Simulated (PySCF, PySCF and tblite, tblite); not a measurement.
# C5H12P2: a path driven as rotation about a bond, and NMR exchange

Aim: the barrier and rate of rotation about a bond in C5H12P2 (`C=CC[P@](=C)(C)P`), and what it does to NMR lines.

Computed with tblite 0.8.0 (tight binding) and PySCF 2.14.0 (DFT, with response routines of our own); each step states its level. Atoms count from 0 throughout.

## 1. The molecule as given

19 atoms, charge 0, multiplicity 1; geometry from: force field or distance geometry start.

Bonds of the start (Å): C0–C1 1.35, C0–H7 1.08, C0–H8 1.08, C1–C2 1.49, C1–H9 1.09, C2–H10 1.10, C2–H11 1.09, C2–P3 1.79, C4–H12 1.10, C4–H13 1.11, C5–H14 1.09, C5–H15 1.10, C5–H16 1.09, P3–C4 1.75, P3–C5 1.76, P3–P6 2.10, P6–H17 1.42, P6–H18 1.41.

## 2. GFN2-xTB relaxation, start minimum

The job: settings as JSON, then the geometry in Å.

```
{"job": {"xc": "GFN2-xTB", "basis": "xTB", "kind": "relax"}, "charge": 0, "multiplicity": 1}
C      2.836900    -0.449000     0.765300
C      1.607100    -0.035900     1.141800
C      0.352700    -0.775000     0.840100
P     -0.703000     0.253900    -0.168600
C     -1.994400    -0.888400    -0.488800
C     -0.028600     0.414600    -1.780900
P     -1.456000     2.014300     0.701500
H      2.979200    -1.345300     0.186900
H      3.717900     0.122300     1.032100
H      1.519500     0.869300     1.745100
H     -0.159600    -1.029500     1.775500
H      0.555000    -1.717600     0.323200
H     -2.351300    -1.591900     0.280100
H     -2.486000    -0.918100    -1.480300
H     -0.750800     0.864200    -2.468700
H      0.853400     1.066900    -1.750800
H      0.289500    -0.548000    -2.182400
H     -2.272700     1.433000     1.709900
H     -2.518800     2.269300    -0.188400
```

On the command line:

```
OMP_NUM_THREADS=1 python ens_run.py task.json out
```

This one command runs the whole study; its stages follow in the order run.

The program printed:

```text
step      E/eV     max force
  0    -590.77772    7.026
  1    -591.54398    2.431
  2    -591.77814    1.702
  3    -591.85868    1.165
  4    -591.92966    0.774
  5    -592.00692    0.648
  6    -592.03923    0.746
  7    -592.11270    0.999
  8    -592.16243    0.710
  9    -592.22038    0.488
 10    -592.23258    0.403
 11    -592.25292    0.315
 12    -592.26561    0.247
 13    -592.27642    0.328
 14    -592.28367    0.223
 15    -592.29091    0.214
 16    -592.29838    0.253
 17    -592.30635    0.339
 18    -592.31344    0.309
 19    -592.31975    0.187
 20    -592.32498    0.190
 21    -592.32880    0.153
 22    -592.33147    0.139
 23    -592.33353    0.115
 24    -592.33554    0.107
 25    -592.33805    0.147
 26    -592.34147    0.207
 27    -592.34586    0.193
 28    -592.35037    0.161
 29    -592.35367    0.116
 30    -592.35553    0.090
 31    -592.35675    0.074
 32    -592.35779    0.068
 33    -592.35865    0.073
 34    -592.35929    0.060
 35    -592.35977    0.050
 36    -592.36014    0.038
 37    -592.36040    0.034
 38    -592.36060    0.034
 39    -592.36080    0.036
 40    -592.36108    0.040
 41    -592.36142    0.044
 42    -592.36174    0.038
 43    -592.36197    0.037
 44    -592.36217    0.034
 45    -592.36240    0.035
 46    -592.36264    0.034
 47    -592.36279    0.022
 48    -592.36289    0.025
 49    -592.36297    0.025
 50    -592.36309    0.029
 51    -592.36322    0.032
 52    -592.36332    0.021
 53    -592.36337    0.021
 54    -592.36342    0.018
 55    -592.36348    0.021
 56    -592.36355    0.023
 57    -592.36362    0.018
 58    -592.36369    0.025
 59    -592.36377    0.031
 60    -592.36392    0.038
 61    -592.36413    0.046
 62    -592.36435    0.036
 63    -592.36452    0.031
 64    -592.36465    0.030
 65    -592.36478    0.033
 66    -592.36489    0.029
 67    -592.36498    0.015
 68    -592.36502    0.016
 69    -592.36507    0.016
 70    -592.36513    0.026
 71    -592.36520    0.026
 72    -592.36526    0.023
 73    -592.36530    0.020
 74    -592.36534    0.021
 75    -592.36541    0.025
 76    -592.36553    0.037
 77    -592.36572    0.040
 78    -592.36592    0.033
 79    -592.36610    0.031
 80    -592.36625    0.031
 81    -592.36641    0.032
 82    -592.36656    0.030
 83    -592.36667    0.025
 84    -592.36676    0.028
 85    -592.36687    0.027
 86    -592.36702    0.032
 87    -592.36719    0.031
 88    -592.36733    0.025
 89    -592.36745    0.027
 90    -592.36758    0.033
 91    -592.36774    0.046
 92    -592.36791    0.039
 93    -592.36805    0.019
 94    -592.36810    0.022
 95    -592.36816    0.018
 96    -592.36821    0.016
 97    -592.36823    0.014
 98    -592.36825    0.016
 99    -592.36828    0.016
100    -592.36833    0.016
101    -592.36838    0.018
102    -592.36844    0.017
103    -592.36849    0.021
104    -592.36855    0.025
105    -592.36866    0.029
106    -592.36880    0.045
107    -592.36897    0.050
108    -592.36918    0.044
109    -592.36944    0.053
110    -592.36982    0.060
111    -592.37021    0.054
112    -592.37073    0.066
113    -592.37128    0.067
114    -592.37183    0.083
115    -592.37232    0.108
116    -592.37303    0.053
117    -592.37367    0.042
118    -592.37439    0.076
119    -592.37502    0.074
120    -592.37561    0.051
121    -592.37599    0.038
122    -592.37620    0.048
123    -592.37636    0.037
124    -592.37654    0.037
125    -592.37666    0.050
126    -592.37677    0.034
127    -592.37686    0.036
128    -592.37695    0.023
129    -592.37704    0.024
130    -592.37710    0.022
131    -592.37715    0.017
132    -592.37720    0.017
133    -592.37725    0.015
134    -592.37729    0.017
135    -592.37731    0.012
136    -592.37732    0.011
137    -592.37735    0.015
138    -592.37739    0.023
139    -592.37743    0.012
140    -592.37746    0.017
141    -592.37748    0.013
142    -592.37750    0.017
143    -592.37754    0.017
144    -592.37757    0.015
145    -592.37760    0.012
146    -592.37762    0.017
147    -592.37765    0.021
148    -592.37768    0.018
149    -592.37770    0.011
150    -592.37771    0.008
151    -592.37772    0.011
152    -592.37774    0.011
153    -592.37775    0.008
154    -592.37776    0.007
155    -592.37777    0.007
156    -592.37778    0.011
157    -592.37780    0.013
158    -592.37782    0.011
159    -592.37783    0.008
160    -592.37784    0.010
161    -592.37786    0.016
162    -592.37789    0.016
163    -592.37792    0.013
164    -592.37794    0.008
165    -592.37795    0.008
166    -592.37796    0.010
167    -592.37797    0.011
168    -592.37799    0.013
169    -592.37801    0.013
170    -592.37802    0.008
171    -592.37803    0.007
172    -592.37804    0.006
173    -592.37804    0.009
174    -592.37805    0.008
175    -592.37805    0.006
176    -592.37806    0.005
177    -592.37806    0.005
178    -592.37807    0.005
179    -592.37807    0.004
180    -592.37808    0.004
181    -592.37808    0.003
```

Relaxing gained 1.600 eV and moved the atoms by 0.44 Å on average (rms).

## 3. Relaxed scan, rotation

The job: settings as JSON, then the geometry in Å.

```
{"job": {"xc": "GFN2-xTB", "basis": "xTB", "coordinate": [["t", [2, 3, 4, 12], 0.16666666666666666], ["t", [2, 3, 4, 13], 0.16666666666666666], ["t", [5, 3, 4, 12], 0.16666666666666666], ["t", [5, 3, 4, 13], 0.16666666666666666], ["t", [6, 3, 4, 12], 0.16666666666666666], ["t", [6, 3, 4, 13], 0.16666666666666666]], "kind": "drive"}, "charge": 0, "multiplicity": 1}
C      2.622128    -0.002418     0.741926
C      1.416030    -0.036773     1.280920
C      0.328680    -0.943978     0.827549
P     -0.884487    -0.080645    -0.263045
C     -2.141472    -1.190981    -0.592952
C      0.037095     0.231670    -1.803402
P     -0.843774     2.016777     0.607257
H      2.904931    -0.670930    -0.055842
H      3.378958     0.682777     1.082582
H      1.162214     0.638683     2.090158
H     -0.240981    -1.344878     1.670341
H      0.709185    -1.778646     0.232700
H     -2.694804    -1.469891     0.300433
H     -2.803834    -0.830774    -1.376755
H     -0.556928     0.877207    -2.449302
H      0.981443     0.723176    -1.571965
H      0.205597    -0.721097    -2.302056
H     -1.600150     1.579834     1.693123
H     -1.989634     2.330138    -0.119133
```

The program printed:

```text
point  coordinate     E/eV
  0     17.900     -592.35360
  1     32.600     -592.29180
  2     47.600     -592.21077
  3     63.000     -592.14596
  4     78.500     -592.13732
  5     93.800     -592.17844
  6    108.600     -592.22253
  7    123.300     -592.23787
  8    137.900     -592.21104
  9    152.800     -592.15674
 10    168.100     -592.10711
 11    183.300     -592.37526
```

The highest point is number 10, 5.7 kcal/mol above the first.

## 4. Nudged elastic band, leg 1

The job, as its differences from that of step 3:

```diff
@@ -1,2 +1,2 @@
-{"job": {"xc": "GFN2-xTB", "basis": "xTB", "coordinate": [["t", [2, 3, 4, 12], 0.16666666666666666], ["t", [2, 3, 4, 13], 0.16666666666666666], ["t", [5, 3, 4, 12], 0.16666666666666666], ["t", [5, 3, 4, 13], 0.16666666666666666], ["t", [6, 3, 4, 12], 0.16666666666666666], ["t", [6, 3, 4, 13], 0.16666666666666666]], "kind": "drive"}, "charge": 0, "multiplicity": 1}
+{"job": {"xc": "GFN2-xTB", "basis": "xTB", "kind": "neb"}, "charge": 0, "multiplicity": 1}
 C      2.622128    -0.002418     0.741926
```

The program printed:

```text
image   E - E0 / eV
  0       0.0000
  1       0.0433
  2       0.1541
  3       0.2429
  4       0.2210
  5       0.1609
  6       0.1388
```

The highest point is number 3, 5.6 kcal/mol above the first.

## 5. Saddle search, leg 1

The job: settings as JSON, then the geometry in Å.

```
{"job": {"xc": "GFN2-xTB", "basis": "xTB", "kind": "saddle"}, "charge": 0, "multiplicity": 1}
C      2.685781     0.007890     0.685320
C      1.478696    -0.019323     1.224809
C      0.377719    -0.914373     0.790837
P     -0.911344    -0.057025    -0.269674
C     -2.292521    -1.068992    -0.329753
C      0.091806     0.234637    -1.789978
P     -0.994059     1.888077     0.730740
H      2.972545    -0.672580    -0.101151
H      3.441318     0.698890     1.018100
H      1.231259     0.668660     2.027484
H     -0.174845    -1.318233     1.644301
H      0.739759    -1.755626     0.192369
H     -3.196506    -0.546834    -0.031806
H     -2.398033    -1.525632    -1.309738
H     -0.425009     0.958139    -2.419248
H      1.086066     0.599719    -1.541921
H      0.163983    -0.713619    -2.321950
H     -1.725266     1.297633     1.761184
H     -2.151350     2.238590     0.040076
```

The program printed:

```text
step      E/eV     max force
  0    -592.13522   0.0444
  1    -592.13559   0.0764
  2    -592.13684   0.0881
  3    -592.13719   0.0390
  4    -592.13713   0.0881
  5    -592.13758   0.0193
  6    -592.13785   0.0210
  7    -592.13789   0.0060
  8    -592.13790   0.0032
lowest wavenumbers (cm-1): -255.2 40.3 87.5 132.9 149.3 157.8
```

Point group C1; 1 imaginary mode, 255i cm⁻¹, carried by H13, H12, C4. Steps downhill from it reached both ends.

## 6. Nudged elastic band, leg 2

The job: settings as JSON, then the geometry in Å.

```
{"job": {"xc": "GFN2-xTB", "basis": "xTB", "kind": "neb"}, "charge": 0, "multiplicity": 1}
C      2.684836    -0.077035     0.674814
C      1.460603    -0.084046     1.170760
C      0.369564    -0.983661     0.707820
P     -0.907996    -0.063892    -0.260794
C     -2.385151    -0.912083    -0.086170
C      0.106984     0.387149    -1.781105
P     -1.030895     1.892769     0.674274
H      2.985553    -0.762525    -0.101553
H      3.438966     0.605085     1.027957
H      1.185829     0.612536     1.955822
H     -0.170430    -1.426866     1.549318
H      0.756681    -1.783679     0.070661
H     -3.195278    -0.395700    -0.600500
H     -2.283773    -1.934201    -0.448306
H     -0.487181     1.055086    -2.405320
H      1.034670     0.882000    -1.499825
H      0.324754    -0.518938    -2.346444
H     -1.749742     1.355605     1.737051
H     -2.193875     2.173527    -0.037153
```

The program printed:

```text
image   E - E0 / eV
  0       0.0000
  1       0.0392
  2       0.1149
  3       0.1376
  4      -0.0849
  5      -0.1319
  6      -0.1388
```

The highest point is number 3, 3.2 kcal/mol above the first.

## 7. Saddle search, leg 2

The job: settings as JSON, then the geometry in Å.

```
{"job": {"xc": "GFN2-xTB", "basis": "xTB", "kind": "saddle"}, "charge": 0, "multiplicity": 1}
C      2.688029    -0.077758     0.671573
C      1.477882    -0.107043     1.201303
C      0.386262    -1.002025     0.736267
P     -0.883174    -0.087105    -0.256513
C     -2.419588    -0.800839    -0.367746
C     -0.004293     0.418090    -1.785959
P     -0.911588     1.901699     0.767746
H      2.972573    -0.742276    -0.129021
H      3.446083     0.601299     1.021541
H      1.218310     0.565989     2.010765
H     -0.159536    -1.443653     1.575693
H      0.761004    -1.804815     0.094454
H     -2.814959    -0.847944    -1.371083
H     -2.513643    -1.710248     0.206984
H     -0.667553     1.067542    -2.356818
H      0.900952     0.964540    -1.521785
H      0.238046    -0.461234    -2.381416
H     -1.642911     1.349009     1.814061
H     -2.071897     2.216769     0.069954
```

The program printed:

```text
step      E/eV     max force
  0    -592.10165   0.0266
  1    -592.10274   0.1484
  2    -592.10246   0.0468
  3    -592.10327   0.0136
  4    -592.10343   0.0675
  5    -592.10346   0.0166
  6    -592.10364   0.0099
  7    -592.10372   0.0190
  8    -592.10413   0.1069
  9    -592.10379   0.0128
 10    -592.10404   0.0256
 11    -592.10473   0.0469
 12    -592.10624   0.0893
 13    -592.10514   0.0569
 14    -592.10557   0.0685
 15    -592.10617   0.0820
 16    -592.10700   0.0978
 17    -592.10778   0.1122
 18    -592.10872   0.1292
 19    -592.10965   0.1443
 20    -592.11103   0.1654
 21    -592.11265   0.1851
 22    -592.11406   0.2035
 23    -592.11584   0.2245
 24    -592.11744   0.2432
 25    -592.12026   0.2723
 26    -592.12285   0.2962
 27    -592.12534   0.3188
 28    -592.12794   0.3402
 29    -592.13068   0.3620
 30    -592.13382   0.3848
 31    -592.13653   0.4039
 32    -592.13909   0.4202
 33    -592.14190   0.4371
 34    -592.14488   0.4545
 35    -592.14791   0.4714
 36    -592.15058   0.4855
 37    -592.15318   0.4985
 38    -592.15615   0.5127
 39    -592.15905   0.5263
 40    -592.16254   0.5411
 41    -592.16557   0.5535
 42    -592.16894   0.5663
 43    -592.17210   0.5784
 44    -592.17571   0.5909
 45    -592.17917   0.6024
 46    -592.18276   0.6129
 47    -592.18679   0.6248
 48    -592.19057   0.6354
 49    -592.19514   0.6465
 50    -592.19950   0.6559
 51    -592.20387   0.6654
 52    -592.20898   0.6736
 53    -592.21378   0.6816
 54    -592.21872   0.6875
 55    -592.22387   0.6928
 56    -592.22887   0.6960
 57    -592.23381   0.6988
 58    -592.23937   0.6995
 59    -592.24459   0.6996
 60    -592.25267   0.6963
 61    -592.26431   0.6875
 62    -592.28030   0.6618
 63    -592.30187   0.6073
 64    -592.33121   0.4981
 65    -592.35765   0.3178
 66    -592.37365   0.1023
 67    -592.37494   0.0839
 68    -592.37501   0.0451
 69    -592.37376   0.1034
 70    -592.37476   0.0831
lowest wavenumbers (cm-1): 28.6 71.9 126.7 158.2 165.8 185.0
```

The run did not converge, so its numbers are no properties of the molecule.

Point group C1; 0 imaginary modes.

## 8. Saddle search, leg 2

The job: settings as JSON, then the geometry in Å.

```
{"job": {"xc": "GFN2-xTB", "basis": "xTB", "kind": "saddle"}, "charge": 0, "multiplicity": 1}
C      2.676530    -0.082084     0.665748
C      1.467186    -0.108784     1.197466
C      0.371769    -1.001902     0.733480
P     -0.887399    -0.085741    -0.256974
C     -2.421916    -0.821899    -0.292826
C      0.017713     0.420145    -1.784252
P     -0.919357     1.912714     0.728481
H      2.961710    -0.746591    -0.134330
H      3.439170     0.591606     1.015925
H      1.212675     0.563400     2.008848
H     -0.172009    -1.441594     1.574777
H      0.751410    -1.802901     0.093009
H     -2.909213    -0.757337    -1.256955
H     -2.406705    -1.820036     0.125344
H     -0.637136     1.078561    -2.355020
H      0.925701     0.958347    -1.515541
H      0.254102    -0.455991    -2.386478
H     -1.633798     1.379034     1.794982
H     -2.090432     2.221054     0.044315
```

The program printed:

```text
step      E/eV     max force
  0    -592.10711   0.0622
  1    -592.10295   0.1322
  2    -592.10651   0.0517
  3    -592.10466   0.0358
  4    -592.10287   0.1114
  5    -592.10380   0.0249
  6    -592.10367   0.0189
  7    -592.10367   0.0188
  8    -592.10344   0.0485
  9    -592.10369   0.0054
 10    -592.10369   0.0030
lowest wavenumbers (cm-1): -235.3 29.7 47.7 74.3 141.0 152.6
```

Point group C1; 1 imaginary mode, 235i cm⁻¹, carried by H13, H12, C4. It was not shown to link both ends.

## 9. Shieldings, start: revPBE/pcSseg-1 in chloroform

The job: settings as JSON, then the geometry in Å.

```
{"job": {"kind": "nmr", "xc": "revPBE", "basis": "pcSseg-1", "solvent": "chloroform", "pop": false}, "charge": 0, "multiplicity": 1}
C      2.622128    -0.002418     0.741926
C      1.416030    -0.036773     1.280920
C      0.328680    -0.943978     0.827549
P     -0.884487    -0.080645    -0.263045
C     -2.141472    -1.190981    -0.592952
C      0.037095     0.231670    -1.803402
P     -0.843774     2.016777     0.607257
H      2.904931    -0.670930    -0.055842
H      3.378958     0.682777     1.082582
H      1.162214     0.638683     2.090158
H     -0.240981    -1.344878     1.670341
H      0.709185    -1.778646     0.232700
H     -2.694804    -1.469891     0.300433
H     -2.803834    -0.830774    -1.376755
H     -0.556928     0.877207    -2.449302
H      0.981443     0.723176    -1.571965
H      0.205597    -0.721097    -2.302056
H     -1.600150     1.579834     1.693123
H     -1.989634     2.330138    -0.119133
```

The program printed:

```text
coarse grid: 16120 points
cycle   1  E = -879.9336074146  dE =  5.460e-01  |g| = 7.648e-01  |ddm| = 3.946e+00
cycle   2  E = -879.4390313080  dE =  4.946e-01  |g| = 1.377e+00  |ddm| = 3.414e+00
cycle   3  E = -880.0562265805  dE = -6.172e-01  |g| = 3.271e-01  |ddm| = 3.170e+00
cycle   4  E = -880.0916423507  dE = -3.542e-02  |g| = 6.957e-02  |ddm| = 5.629e-01
cycle   5  E = -880.0922796511  dE = -6.373e-04  |g| = 4.758e-02  |ddm| = 1.270e-01
cycle   6  E = -880.0928414503  dE = -5.618e-04  |g| = 1.679e-02  |ddm| = 6.323e-02
cycle   7  E = -880.0929028197  dE = -6.137e-05  |g| = 7.145e-03  |ddm| = 1.926e-02
cycle   8  E = -880.0929164586  dE = -1.364e-05  |g| = 8.322e-04  |ddm| = 7.809e-03
cycle   9  E = -880.0929166404  dE = -1.819e-07  |g| = 2.909e-04  |ddm| = 1.524e-03
final grid: 144360 points
cycle  10  E = -880.1458215412  dE = -4.607e-05  |g| = 1.488e-02  |ddm| = 5.072e-02
cycle  11  E = -880.1456805902  dE =  1.410e-04  |g| = 2.648e-02  |ddm| = 5.022e-02
cycle  12  E = -880.1458748145  dE = -1.942e-04  |g| = 4.535e-03  |ddm| = 4.061e-02
cycle  13  E = -880.1458813000  dE = -6.485e-06  |g| = 5.432e-04  |ddm| = 7.570e-03
cycle  14  E = -880.1458813610  dE = -6.102e-08  |g| = 2.533e-04  |ddm| = 8.724e-04
cycle  15  E = -880.1458813751  dE = -1.413e-08  |g| = 1.147e-04  |ddm| = 3.049e-04
cycle  16  E = -880.1458813787  dE = -3.543e-09  |g| = 2.356e-05  |ddm| = 1.211e-04
cycle  17  E = -880.1458813788  dE = -1.362e-10  |g| = 5.776e-06  |ddm| = 2.999e-05
converged SCF energy = -880.1458813788

GIAO shielding tensors (ppm)
atom      isotropic    diamagn.    paramagn.     s11        s22        s33       span
  0 C       60.301     253.227    -192.926    -44.790     71.272    154.423    199.213
  1 C       45.266     257.594    -212.328    -68.489     46.680    157.607    226.095
  2 C      139.438     254.893    -115.455    111.956    145.084    161.275     49.319
  3 P      306.887     967.835    -660.948    198.490    294.718    427.453    228.963
  4 C      159.556     255.454     -95.899    141.819    157.164    179.684     37.865
  5 C      166.361     255.498     -89.137    139.740    167.901    191.442     51.701
  6 P      456.817     968.717    -511.900    384.535    400.758    585.160    200.624
  7 H       26.328      31.979      -5.651     22.139     25.803     31.043      8.904
  8 H       26.198      29.036      -2.838     23.121     25.444     30.030      6.908
  9 H       25.707      32.253      -6.545     23.187     24.832     29.103      5.916
 10 H       28.777      32.481      -3.704     25.261     28.164     32.907      7.646
 11 H       29.174      33.599      -4.426     25.999     28.006     33.517      7.518
 12 H       31.057      32.425      -1.369     26.912     28.992     37.265     10.354
 13 H       30.986      31.954      -0.969     26.713     28.808     37.436     10.723
 14 H       30.106      31.444      -1.338     26.369     28.312     35.636      9.266
 15 H       30.085      33.194      -3.109     25.857     29.575     34.823      8.965
 16 H       30.610      32.057      -1.448     27.100     27.238     37.491     10.392
 17 H       29.492      31.721      -2.229     25.915     27.675     34.885      8.971
 18 H       29.639      31.435      -1.796     26.063     27.790     35.064      9.002
```

Run time: 28 s. Hardware: 1 thread of Arm Neoverse V2, shared host; peak memory 0.9 GiB.

Key values: HOMO -4.32 eV, LUMO -1.14 eV; dipole 1.91 D.

(Continued in part 2 of 2.)
